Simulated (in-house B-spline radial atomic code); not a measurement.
**At³⁷⁺: binding energies from hole states**

How tightly is each shell of At³⁷⁺ bound, and how much do the other electrons relax when one leaves?

Method: Dirac-Hartree-Fock, average of configuration, Fermi nucleus, basis-set limit. Code: in-house B-spline radial atomic code version 1.

## Step 1: The system

| Property | Result |
| --- | --- |
| element | astatine (Z = 85) |
| charge | +37 |
| electrons | 48 |
| configuration | [Kr] 4d10 4f2 |
| Hamiltonian | Dirac-Coulomb |
| nucleus | Fermi, rms radius 5.539 fm |

The outer shells:

[Kr] 4d10 4f2
```
[Kr] core
4d [↑↓][↑↓][↑↓][↑↓][↑↓]
4f [↑ ][↑ ][  ][  ][  ][  ][  ]
```

The boxes draw the filling by Hund's rule, which heavy ions in jj coupling don't follow; these runs average over all states of the configuration.

Settings of the run:

```ini
Z = 85
electrons = 48.0
configuration = [Kr] 4d10 4f2
hamiltonian = dirac
method = hf
spin_polarised = False
nucleus = fermi
rms_radius = 5.539118752509976
mass_number = 210
atomic_mass = 209.987147423
speed_of_light = 137.035999084
```

From the earlier run of the reference: total energy -22137.610436 hartree. Levels, eight at most:

| orbital | occupation | energy (eV) | <r> (bohr) |
| --- | --- | --- | --- |
| 3d5/2 | 6 | -4301.59 | 0.1534 |
| 4s1/2 | 2 | -2408.33 | 0.3446 |
| 4p1/2 | 2 | -2266.37 | 0.3421 |
| 4p3/2 | 4 | -2090.79 | 0.3683 |
| 4d3/2 | 4 | -1860.55 | 0.3603 |
| 4d5/2 | 6 | -1825.31 | 0.3681 |
| 4f5/2 | 0.857143 | -1564.21 | 0.3411 |
| 4f7/2 | 1.14286 | -1554.73 | 0.3444 |

## Step 2: The 1s hole

The settings differ from step 1 so:

```diff
@@ -1,4 +1,4 @@
 Z = 85
-electrons = 48.0
-configuration = [Kr] 4d10 4f2
+electrons = 47.0
+configuration = 1s1 2s2 2p6 3s2 3p6 3d10 4s2 4p6 4d10 4f2
 hamiltonian = dirac
```

Results of the run (chosen fields of its result record, rounded):

```text
{
  "status": "converged",
  "scf [iteration, energy, orbital gradient]": [
    [1, -18425.4567603, 6.98],
    [2, -18537.8953828, 1.2],
    [3, -18542.7936892, 0.468],
    [4, -18543.5517182, 0.181],
    [5, -18543.6832324, 0.0402],
    [6, -18543.6896902, 0.000564],
    [7, -18543.6896911, 2.64e-05],
    [8, -18543.6896911, 3.31e-07]
  ],
  "energy [hartree]": {"total": -18543.6896911, "kinetic": 21647.2390063, "nuclear": -45077.9617108, "coulomb": 5165.64714112, "exact_exchange": -278.614127678},
  "breit [hartree]": {"gaunt": 16.33928, "retardation": -2.177421, "frequency_dependence": -0.3741367},
  "qed [hartree]": {"self_energy": 15.09375, "uehling": -3.242273, "wichmann_kroll": 0.1565101},
  "recoil [hartree]": 0.03133534,
  "total_with_corrections [hartree]": -18517.862645,
  "orbitals [hartree, bohr; first row names the columns]": [
    ["name", "occ", "eps", "<r>"],
    ["1s1/2", 1.0, -3653.9097, 0.015258],
    ["2s1/2", 2.0, -718.81157, 0.062976],
    ["2p1/2", 2.0, -697.03671, 0.051303],
    ["2p3/2", 4.0, -597.34689, 0.060584],
    ["3s1/2", 2.0, -221.60615, 0.16242],
    ["3p1/2", 2.0, -210.78425, 0.15276],
    ["3p3/2", 4.0, -187.69725, 0.16899],
    ["3d3/2", 4.0, -169.02398, 0.14623],
    ["3d5/2", 6.0, -164.16186, 0.15115],
    ["4s1/2", 2.0, -91.904689, 0.33977],
    ["4p1/2", 2.0, -86.872957, 0.33616],
    ["4p3/2", 4.0, -80.082529, 0.36226],
    ["4d3/2", 4.0, -71.517457, 0.35354],
    ["4d5/2", 6.0, -70.135933, 0.36137],
    ["4f5/2", 0.85714, -60.342251, 0.33408],
    ["4f7/2", 1.1429, -59.966532, 0.33742]
  ],
  "sum_r [bohr^k]": {"-1": 530.375, "1": 10.33961, "2": 3.377227},
  "energy_minus_base [hartree]": 3593.92074,
  "energy_minus_base_with_corrections [hartree]": 3573.35498
}
```

It took 0.76 s on 1 thread, shared host.

energy_minus_base is the energy less that of the reference run.

## Step 3: The 2s hole

The settings differ from step 2 so:

```diff
@@ -2,3 +2,3 @@
 electrons = 47.0
-configuration = 1s1 2s2 2p6 3s2 3p6 3d10 4s2 4p6 4d10 4f2
+configuration = 1s2 2s1 2p6 3s2 3p6 3d10 4s2 4p6 4d10 4f2
 hamiltonian = dirac
```

Result record:

```text
{
  "status": "converged",
  "scf [iteration, energy, orbital gradient]": [
    [1, -21322.6302865, 6.97],
    [2, -21430.8928115, 1.31],
    [3, -21435.4992657, 0.501],
    [4, -21436.2146126, 0.192],
    [5, -21436.339247, 0.0468],
    [6, -21436.3453043, 0.000664],
    [7, -21436.3453056, 2.36e-05],
    [8, -21436.3453056, 3.18e-07]
  ],
  "energy [hartree]": {"total": -21436.3453056, "kinetic": 25245.5729494, "nuclear": -51667.3574413, "coulomb": 5304.65604074, "exact_exchange": -319.216854517},
  "breit [hartree]": {"gaunt": 29.43276, "retardation": -3.126747, "frequency_dependence": -0.7026474},
  "qed [hartree]": {"self_energy": 22.84114, "uehling": -5.081902, "wichmann_kroll": 0.2459791},
  "recoil [hartree]": 0.03340698,
  "total_with_corrections [hartree]": -21392.703321,
  "orbitals [hartree, bohr; first row names the columns]": [
    ["name", "occ", "eps", "<r>"],
    ["1s1/2", 2.0, -3612.8013, 0.015288],
    ["2s1/2", 1.0, -714.32084, 0.06353],
    ["2p1/2", 2.0, -688.09864, 0.051807],
    ["2p3/2", 4.0, -591.47367, 0.061018],
    ["3s1/2", 2.0, -220.45811, 0.163],
    ["3p1/2", 2.0, -209.40571, 0.15365],
    ["3p3/2", 4.0, -186.83599, 0.1697],
    ["3d3/2", 4.0, -168.82291, 0.1466],
    ["3d5/2", 6.0, -164.03014, 0.15146],
    ["4s1/2", 2.0, -91.591627, 0.34082],
    ["4p1/2", 2.0, -86.497444, 0.33755],
    ["4p3/2", 4.0, -79.841854, 0.36333],
    ["4d3/2", 4.0, -71.457741, 0.35398],
    ["4d5/2", 6.0, -70.095721, 0.36171],
    ["4f5/2", 0.85714, -60.413456, 0.33372],
    ["4f7/2", 1.1429, -60.036175, 0.33705]
  ],
  "sum_r [bohr^k]": {"-1": 607.923, "1": 10.31649, "2": 3.386141},
  "energy_minus_base [hartree]": 701.26513,
  "energy_minus_base_with_corrections [hartree]": 698.514307
}
```

Run time: 0.73 s. Hardware: 1 thread, shared host.

## Step 4: The 2p1/2 hole

In configurations, a minus sign after the shell means j = l − 1/2 and a plus sign j = l + 1/2; the count of electrons follows.

The settings differ from step 3 so:

```diff
@@ -2,3 +2,3 @@
 electrons = 47.0
-configuration = 1s2 2s1 2p6 3s2 3p6 3d10 4s2 4p6 4d10 4f2
+configuration = 1s2 2s2 2p-1 2p+4 3s2 3p6 3d10 4s2 4p6 4d10 4f2
 hamiltonian = dirac
```

Result record:

```text
{
  "status": "converged",
  "scf [iteration, energy, orbital gradient]": [
    [1, -21347.8632775, 6.97],
    [2, -21456.997606, 1.29],
    [3, -21461.6710041, 0.487],
    [4, -21462.3964951, 0.186],
    [5, -21462.5228299, 0.0449],
    [6, -21462.5289762, 0.000655],
    [7, -21462.5289775, 2.42e-05],
    [8, -21462.5289775, 3.09e-07]
  ],
  "energy [hartree]": {"total": -21462.5289775, "kinetic": 25286.6685107, "nuclear": -51712.3634459, "coulomb": 5283.22740733, "exact_exchange": -320.061449628},
  "breit [hartree]": {"gaunt": 28.21499, "retardation": -2.975888, "frequency_dependence": -0.6834458},
  "qed [hartree]": {"self_energy": 24.18987, "uehling": -5.372725, "wichmann_kroll": 0.2590449},
  "recoil [hartree]": 0.03617959,
  "total_with_corrections [hartree]": -21418.8609534,
  "orbitals [hartree, bohr; first row names the columns]": [
    ["name", "occ", "eps", "<r>"],
    ["1s1/2", 2.0, -3616.9626, 0.015277],
    ["2s1/2", 2.0, -714.09279, 0.063307],
    ["2p1/2", 1.0, -691.28833, 0.051978],
    ["2p3/2", 4.0, -593.58218, 0.060915],
    ["3s1/2", 2.0, -220.83714, 0.16291],
    ["3p1/2", 2.0, -209.33229, 0.15349],
    ["3p3/2", 4.0, -187.07593, 0.16951],
    ["3d3/2", 4.0, -168.75649, 0.14661],
    ["3d5/2", 6.0, -164.1738, 0.15128],
    ["4s1/2", 2.0, -91.688084, 0.34053],
    ["4p1/2", 2.0, -86.486738, 0.33753],
    ["4p3/2", 4.0, -79.907309, 0.36304],
    ["4d3/2", 4.0, -71.442511, 0.35403],
    ["4d5/2", 6.0, -70.134983, 0.36147],
    ["4f5/2", 0.85714, -60.396919, 0.3338],
    ["4f7/2", 1.1429, -60.021775, 0.33711]
  ],
  "sum_r [bohr^k]": {"-1": 608.4571, "1": 10.32238, "2": 3.384429},
  "energy_minus_base [hartree]": 675.081458,
  "energy_minus_base_with_corrections [hartree]": 672.356674
}
```

Wall time 0.72 s (1 thread, shared host).

## Step 5: The 2p3/2 hole

The settings differ from step 4 so:

```diff
@@ -2,3 +2,3 @@
 electrons = 47.0
-configuration = 1s2 2s2 2p-1 2p+4 3s2 3p6 3d10 4s2 4p6 4d10 4f2
+configuration = 1s2 2s2 2p-2 2p+3 3s2 3p6 3d10 4s2 4p6 4d10 4f2
 hamiltonian = dirac
```

Result record:

```text
{
  "status": "converged",
  "scf [iteration, energy, orbital gradient]": [
    [1, -21444.1734571, 6.93],
    [2, -21552.5297577, 1.27],
    [3, -21557.148925, 0.486],
    [4, -21557.8663885, 0.186],
    [5, -21557.9913927, 0.0456],
    [6, -21557.9974686, 0.000683],
    [7, -21557.9974699, 2.46e-05],
    [8, -21557.9974699, 3.25e-07]
  ],
  "energy [hartree]": {"total": -21557.9974699, "kinetic": 25634.1799552, "nuclear": -52172.0826706, "coulomb": 5302.34942931, "exact_exchange": -322.444183801},
  "breit [hartree]": {"gaunt": 29.22135, "retardation": -2.975136, "frequency_dependence": -0.5420748},
  "qed [hartree]": {"self_energy": 24.14118, "uehling": -5.410046, "wichmann_kroll": 0.2611489},
  "recoil [hartree]": 0.03556575,
  "total_with_corrections [hartree]": -21513.2654854,
  "orbitals [hartree, bohr; first row names the columns]": [
    ["name", "occ", "eps", "<r>"],
    ["1s1/2", 2.0, -3612.9618, 0.015282],
    ["2s1/2", 2.0, -713.10084, 0.063357],
    ["2p1/2", 2.0, -689.20901, 0.051798],
    ["2p3/2", 3.0, -592.75482, 0.061253],
    ["3s1/2", 2.0, -220.6879, 0.16301],
    ["3p1/2", 2.0, -209.49031, 0.1536],
    ["3p3/2", 4.0, -186.7808, 0.16953],
    ["3d3/2", 4.0, -168.90128, 0.14652],
    ["3d5/2", 6.0, -163.95834, 0.15151],
    ["4s1/2", 2.0, -91.647689, 0.34067],
    ["4p1/2", 2.0, -86.51965, 0.33747],
    ["4p3/2", 4.0, -79.83014, 0.36334],
    ["4d3/2", 4.0, -71.479782, 0.35387],
    ["4d5/2", 6.0, -70.080731, 0.36178],
    ["4f5/2", 0.85714, -60.411939, 0.33372],
    ["4f7/2", 1.1429, -60.033098, 0.33707]
  ],
  "sum_r [bohr^k]": {"-1": 613.8659, "1": 10.31813, "2": 3.386103},
  "energy_minus_base [hartree]": 579.612966,
  "energy_minus_base_with_corrections [hartree]": 577.952142
}
```

It took 0.73 s on 1 thread, shared host.

## Step 6: The 3s hole

The settings differ from step 5 so:

```diff
@@ -2,3 +2,3 @@
 electrons = 47.0
-configuration = 1s2 2s2 2p-2 2p+3 3s2 3p6 3d10 4s2 4p6 4d10 4f2
+configuration = 1s2 2s2 2p6 3s1 3p6 3d10 4s2 4p6 4d10 4f2
 hamiltonian = dirac
```

Result record:

```text
{
  "status": "converged",
  "scf [iteration, energy, orbital gradient]": [
    [1, -21819.6861935, 7.01],
    [2, -21918.3763522, 1.55],
    [3, -21922.3224694, 0.604],
    [4, -21922.9413346, 0.236],
    [5, -21923.0506306, 0.051],
    [6, -21923.0557547, 0.000838],
    [7, -21923.0557562, 2.11e-05],
    [8, -21923.0557562, 2.78e-07]
  ],
  "energy [hartree]": {"total": -21923.0557562, "kinetic": 25935.7711085, "nuclear": -52931.379307, "coulomb": 5405.09690497, "exact_exchange": -332.544462659},
  "breit [hartree]": {"gaunt": 30.84008, "retardation": -3.253662, "frequency_dependence": -0.6842856},
  "qed [hartree]": {"self_energy": 23.92804, "uehling": -5.326032, "wichmann_kroll": 0.2573461},
  "recoil [hartree]": 0.0344074,
  "total_with_corrections [hartree]": -21877.2598645,
  "orbitals [hartree, bohr; first row names the columns]": [
    ["name", "occ", "eps", "<r>"],
    ["1s1/2", 2.0, -3603.1772, 0.015288],
    ["2s1/2", 2.0, -707.96761, 0.063581],
    ["2p1/2", 2.0, -682.35256, 0.052008],
    ["2p3/2", 4.0, -586.56771, 0.061253],
    ["3s1/2", 1.0, -219.60654, 0.16421],
    ["3p1/2", 2.0, -207.51186, 0.15454],
    ["3p3/2", 4.0, -185.23519, 0.1707],
    ["3d3/2", 4.0, -167.2429, 0.14777],
    ["3d5/2", 6.0, -162.58973, 0.1526],
    ["4s1/2", 2.0, -91.275912, 0.34153],
    ["4p1/2", 2.0, -86.16564, 0.33882],
    ["4p3/2", 4.0, -79.55065, 0.36459],
    ["4d3/2", 4.0, -71.173847, 0.35552],
    ["4d5/2", 6.0, -69.836458, 0.36318],
    ["4f5/2", 0.85714, -60.390719, 0.33443],
    ["4f7/2", 1.1429, -60.019302, 0.33771]
  ],
  "sum_r [bohr^k]": {"-1": 622.7975, "1": 10.26235, "2": 3.388315},
  "energy_minus_base [hartree]": 214.554679,
  "energy_minus_base_with_corrections [hartree]": 213.957763
}
```

It took 0.76 s on 1 thread, shared host.

Radial density 4πr²n(r) and radial functions P(r) = rR(r):

| r (bohr) | 4πr²n | 3s1/2 | 4f7/2 |
| --- | --- | --- | --- |
| 0.00122 | 19.70 | 0.5140 | 0.0000 |
| 0.00176 | 32.00 | 0.6481 | 0.0000 |
| 0.00254 | 49.90 | 0.7952 | 0.0000 |
| 0.00366 | 73.25 | 0.9350 | 0.0000 |
| 0.00528 | 99.14 | 1.0288 | 0.0000 |
| 0.00761 | 119.8 | 1.0083 | 0.0001 |
| 0.0110 | 125.6 | 0.7773 | 0.0004 |
| 0.0158 | 116.5 | 0.2578 | 0.0014 |
| 0.0228 | 113.3 | -0.5518 | 0.0054 |
| 0.0329 | 137.7 | -1.3756 | 0.0188 |
| 0.0474 | 159.7 | -1.5957 | 0.0608 |
| 0.0683 | 139.5 | -0.5856 | 0.1772 |
| 0.0985 | 135.2 | 1.4004 | 0.4499 |
| 0.142 | 139.1 | 2.7489 | 0.9464 |
| 0.205 | 76.50 | 2.2005 | 1.5588 |
| 0.295 | 76.09 | 0.8272 | 1.8464 |
| 0.426 | 53.98 | 0.1293 | 1.4113 |
| 0.614 | 7.659 | 0.0085 | 0.5905 |
| 0.885 | 0.1393 | 0.0003 | 0.1031 |
| 1.28 | 0.0001514 | 0.0000 | 0.0048 |

Clear maxima of the radial density (full grid of the record): 0.011, 0.047, 0.12, 0.35 bohr.

X-ray form factor of the spherical density:

| sinθ/λ (1/Å) | f (electrons) |
| --- | --- |
| 0 | 47.000 |
| 0.1 | 46.751 |
| 0.2 | 46.017 |
| 0.3 | 44.833 |
| 0.4 | 43.254 |
| 0.6 | 39.205 |
| 0.8 | 34.524 |
| 1 | 29.845 |
| 1.4 | 22.172 |
| 1.8 | 17.467 |
| 2.5 | 13.383 |
| 4 | 7.627 |
| 6 | 4.581 |

## Step 7: The 3p1/2 hole

The settings differ from step 6 so:

```diff
@@ -2,3 +2,3 @@
 electrons = 47.0
-configuration = 1s2 2s2 2p6 3s1 3p6 3d10 4s2 4p6 4d10 4f2
+configuration = 1s2 2s2 2p6 3s2 3p-1 3p+4 3d10 4s2 4p6 4d10 4f2
 hamiltonian = dirac
```

Result record:

```text
{
  "status": "converged",
  "scf [iteration, energy, orbital gradient]": [
    [1, -21830.5708907, 6.81],
    [2, -21930.0362272, 1.53],
    [3, -21933.9903859, 0.598],
    [4, -21934.6117812, 0.234],
    [5, -21934.7218391, 0.0511],
    [6, -21934.7269535, 0.000789],
    [7, -21934.726955, 2.28e-05],
    [8, -21934.726955, 2.8e-07]
  ],
  "energy [hartree]": {"total": -21934.726955, "kinetic": 25952.6057967, "nuclear": -52952.1139574, "coulomb": 5397.83413222, "exact_exchange": -333.052926501},
  "breit [hartree]": {"gaunt": 30.59949, "retardation": -3.225898, "frequency_dependence": -0.6866655},
  "qed [hartree]": {"self_energy": 24.23891, "uehling": -5.39304, "wichmann_kroll": 0.2603235},
  "recoil [hartree]": 0.03504409,
  "total_with_corrections [hartree]": -21888.8987853,
  "orbitals [hartree, bohr; first row names the columns]": [
    ["name", "occ", "eps", "<r>"],
    ["1s1/2", 2.0, -3603.9671, 0.015286],
    ["2s1/2", 2.0, -708.542, 0.063518],
    ["2p1/2", 2.0, -682.46638, 0.052051],
    ["2p3/2", 4.0, -586.99336, 0.061238],
    ["3s1/2", 2.0, -219.14126, 0.16375],
    ["3p1/2", 1.0, -208.23847, 0.15502],
    ["3p3/2", 4.0, -185.66874, 0.17056],
    ["3d3/2", 4.0, -167.08338, 0.14768],
    ["3d5/2", 6.0, -162.81536, 0.15252],
    ["4s1/2", 2.0, -91.372762, 0.34163],
    ["4p1/2", 2.0, -86.096279, 0.33853],
    ["4p3/2", 4.0, -79.593513, 0.36444],
    ["4d3/2", 4.0, -71.183993, 0.35545],
    ["4d5/2", 6.0, -69.864618, 0.36302],
    ["4f5/2", 0.85714, -60.365236, 0.33458],
    ["4f7/2", 1.1429, -60.044389, 0.33747]
  ],
  "sum_r [bohr^k]": {"-1": 623.0426, "1": 10.26774, "2": 3.388806},
  "energy_minus_base [hartree]": 202.883481,
  "energy_minus_base_with_corrections [hartree]": 202.318842
}
```

It took 0.72 s on 1 thread, shared host.

## Step 8: The 3p3/2 hole

The settings differ from step 7 so:

```diff
@@ -2,3 +2,3 @@
 electrons = 47.0
-configuration = 1s2 2s2 2p6 3s2 3p-1 3p+4 3d10 4s2 4p6 4d10 4f2
+configuration = 1s2 2s2 2p6 3s2 3p-2 3p+3 3d10 4s2 4p6 4d10 4f2
 hamiltonian = dirac
```

Result record:

```text
{
  "status": "converged",
  "scf [iteration, energy, orbital gradient]": [
    [1, -21854.8533749, 7.06],
    [2, -21952.203123, 1.44],
    [3, -21956.0231971, 0.562],
    [4, -21956.6243789, 0.22],
    [5, -21956.7310652, 0.0479],
    [6, -21956.7359997, 0.000786],
    [7, -21956.7360012, 2.15e-05],
    [8, -21956.7360012, 2.68e-07]
  ],
  "energy [hartree]": {"total": -21956.7360012, "kinetic": 26033.2467723, "nuclear": -53064.7077382, "coulomb": 5408.84534606, "exact_exchange": -334.1203813},
  "breit [hartree]": {"gaunt": 30.80903, "retardation": -3.225015, "frequency_dependence": -0.6488994},
  "qed [hartree]": {"self_energy": 24.23206, "uehling": -5.402983, "wichmann_kroll": 0.2608773},
  "recoil [hartree]": 0.03487721,
  "total_with_corrections [hartree]": -21910.676054,
  "orbitals [hartree, bohr; first row names the columns]": [
    ["name", "occ", "eps", "<r>"],
    ["1s1/2", 2.0, -3602.9693, 0.015287],
    ["2s1/2", 2.0, -708.04643, 0.063534],
    ["2p1/2", 2.0, -682.28914, 0.052005],
    ["2p3/2", 4.0, -586.35161, 0.061305],
    ["3s1/2", 2.0, -218.93812, 0.1638],
    ["3p1/2", 2.0, -207.74045, 0.15456],
    ["3p3/2", 3.0, -185.55701, 0.17129],
    ["3d3/2", 4.0, -167.20137, 0.14782],
    ["3d5/2", 6.0, -162.38503, 0.15262],
    ["4s1/2", 2.0, -91.332538, 0.3418],
    ["4p1/2", 2.0, -86.163127, 0.33886],
    ["4p3/2", 4.0, -79.5091, 0.36419],
    ["4d3/2", 4.0, -71.160011, 0.3556],
    ["4d5/2", 6.0, -69.812426, 0.36333],
    ["4f5/2", 0.85714, -60.383354, 0.33451],
    ["4f7/2", 1.1429, -59.982593, 0.338]
  ],
  "sum_r [bohr^k]": {"-1": 624.3673, "1": 10.25791, "2": 3.38709},
  "energy_minus_base [hartree]": 180.874434,
  "energy_minus_base_with_corrections [hartree]": 180.541574
}
```

Wall time 0.73 s (1 thread, shared host).

## Step 9: The 3d3/2 hole

The settings differ from step 8 so:

```diff
@@ -2,3 +2,3 @@
 electrons = 47.0
-configuration = 1s2 2s2 2p6 3s2 3p-2 3p+3 3d10 4s2 4p6 4d10 4f2
+configuration = 1s2 2s2 2p6 3s2 3p6 3d-3 3d+6 4s2 4p6 4d10 4f2
 hamiltonian = dirac
```

Result record:

```text
{
  "status": "converged",
  "scf [iteration, energy, orbital gradient]": [
    [1, -21872.2550744, 6.79],
    [2, -21970.8801185, 1.42],
    [3, -21974.7113388, 0.549],
    [4, -21975.3160359, 0.214],
    [5, -21975.4237268, 0.0461],
    [6, -21975.4286543, 0.000621],
    [7, -21975.4286555, 2.31e-05],
    [8, -21975.4286555, 2.39e-07]
  ],
  "energy [hartree]": {"total": -21975.4286555, "kinetic": 26054.3427436, "nuclear": -53092.2993135, "coulomb": 5397.26781181, "exact_exchange": -334.73989739},
  "breit [hartree]": {"gaunt": 30.92757, "retardation": -3.260193, "frequency_dependence": -0.6802},
  "qed [hartree]": {"self_energy": 24.28704, "uehling": -5.403386, "wichmann_kroll": 0.2609223},
  "recoil [hartree]": 0.03492562,
  "total_with_corrections [hartree]": -21929.2619734,
  "orbitals [hartree, bohr; first row names the columns]": [
    ["name", "occ", "eps", "<r>"],
    ["1s1/2", 2.0, -3602.8843, 0.015288],
    ["2s1/2", 2.0, -708.61904, 0.063536],
    ["2p1/2", 2.0, -682.5613, 0.051998],
    ["2p3/2", 4.0, -587.06251, 0.061258],
    ["3s1/2", 2.0, -219.54483, 0.16366],
    ["3p1/2", 2.0, -207.75321, 0.15449],
    ["3p3/2", 4.0, -185.8021, 0.1705],
    ["3d3/2", 3.0, -167.58397, 0.14848],
    ["3d5/2", 6.0, -162.99699, 0.1524],
    ["4s1/2", 2.0, -91.403851, 0.34156],
    ["4p1/2", 2.0, -86.193444, 0.3387],
    ["4p3/2", 4.0, -79.608341, 0.36439],
    ["4d3/2", 4.0, -71.161267, 0.35477],
    ["4d5/2", 6.0, -69.893708, 0.36287],
    ["4f5/2", 0.85714, -60.333822, 0.33475],
    ["4f7/2", 1.1429, -60.053898, 0.33734]
  ],
  "sum_r [bohr^k]": {"-1": 624.6919, "1": 10.27166, "2": 3.389369},
  "energy_minus_base [hartree]": 162.18178,
  "energy_minus_base_with_corrections [hartree]": 161.955654
}
```

Wall time 0.73 s (1 thread, shared host).

## Step 10: What the holes cost

| hole | ΔSCF (eV) | with Breit, QED, recoil (eV) | −ε of the parent (eV) | −ε less ΔSCF (eV) |
| --- | --- | --- | --- | --- |
| 1s | 97795.6 | 97235.9 | 97868.4 | 72.85 |
| 2s | 19082.4 | 19007.5 | 19116.4 | 33.98 |
| 2p1/2 | 18369.9 | 18295.8 | 18409.1 | 39.18 |
| 2p3/2 | 15772.1 | 15726.9 | 15806.6 | 34.54 |
| 3s | 5838.33 | 5822.09 | 5849.84 | 11.51 |
| 3p1/2 | 5520.74 | 5505.38 | 5533.37 | 12.63 |
| 3p3/2 | 4921.84 | 4912.79 | 4932.70 | 10.86 |
| 3d3/2 | 4413.19 | 4407.04 | 4426.59 | 13.40 |

**Reading.** Every ΔSCF value lies below −ε, since the other electrons relax into the hole: by 72.9 eV for 1s and 13.40 eV for 3d3/2. The difference of the 1s and 2p3/2 holes gives a Kα1 line at 81509.1 eV for this charge state (with Breit, QED and recoil). The spin-orbit splitting of the 2p hole is 2568.88 eV with those corrections. Values are for the free ion, measured from the vacuum level.
